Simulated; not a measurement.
# RhCl3: the cost of one run

Computed with an electronic-structure code (DFT PBE, scalar-relativistic, plane waves, PAW, unless a step's input says otherwise).

## Step 1: The system as given

The structure is cubic, space group Pm-3m (No. 221). The conventional cell has a = 4.420 Å, b = 4.420 Å, c = 4.420 Å, α = 90.00°, β = 90.00°, γ = 90.00°. Rh (site symmetry m-3m) is surrounded by 12 Cl at 3.13 Å. Cl (site symmetry 4/mmm) has 4 Rh at 3.13 Å and 8 Cl at 3.13 Å as nearest neighbours.

Structure file:

```xyz
4
Lattice="4.4198 0.0000 0.0000 0.0000 4.4198 0.0000 0.0000 0.0000 4.4198" Properties=species:S:1:pos:R:3 pbc="T T T"
Rh    0.0000    0.0000    0.0000
Cl    0.0000    2.2099    2.2099
Cl    2.2099    0.0000    2.2099
Cl    2.2099    2.2099    0.0000
```

This is candidate A: Cu3Au (L1_2) type (Pm-3m, No. 221).

(A quick probe on a coarse mesh, which set the mesh and smearing, is not shown.)

## Step 3: Full relaxation (candidate A)

Contents of input.yaml:

```yaml
crystal:
  lattice:
    - [4.4198400426, 0.0, 0.0]
    - [0.0, 4.4198400426, 0.0]
    - [0.0, 0.0, 4.4198400426]
  atoms:
    - { symbol: Rh, position: [0.0, 0.0, 0.0], spin: 2.37 }
    - { symbol: Cl, position: [0.0, 0.5, 0.5], spin: 0.65 }
    - { symbol: Cl, position: [0.5, 0.0, 0.5], spin: 0.65 }
    - { symbol: Cl, position: [0.5, 0.5, 0.0], spin: 0.65 }
basis:
  ecutwfc: 420
kpoints:
  mp_grid: { grid: [10, 10, 10] }
hamiltonian:
  xc: pbe
scf:
  occupations: { method: gaussian, width: 0.1 }
output:
  forces: true
  stress: true
  eigenvalues: true
  populations: true
magnetization:
  spin_polarized: true
relax:
  adjacent_minimum: "off"
  f_tol: 0.01
  max_steps: 80
  cell: { stress_tol: 0.05 }
```

Launch:

```bash
dft run input.yaml --threads 1 --pin off --max-ram 2560MiB --backend cpu --events-out ev --progress --plain --runs-dir out
```

What time and memory should one allow on 1 thread of Arm Neoverse V1, shared host?

About 73 s, with a peak of 0.47 GiB.
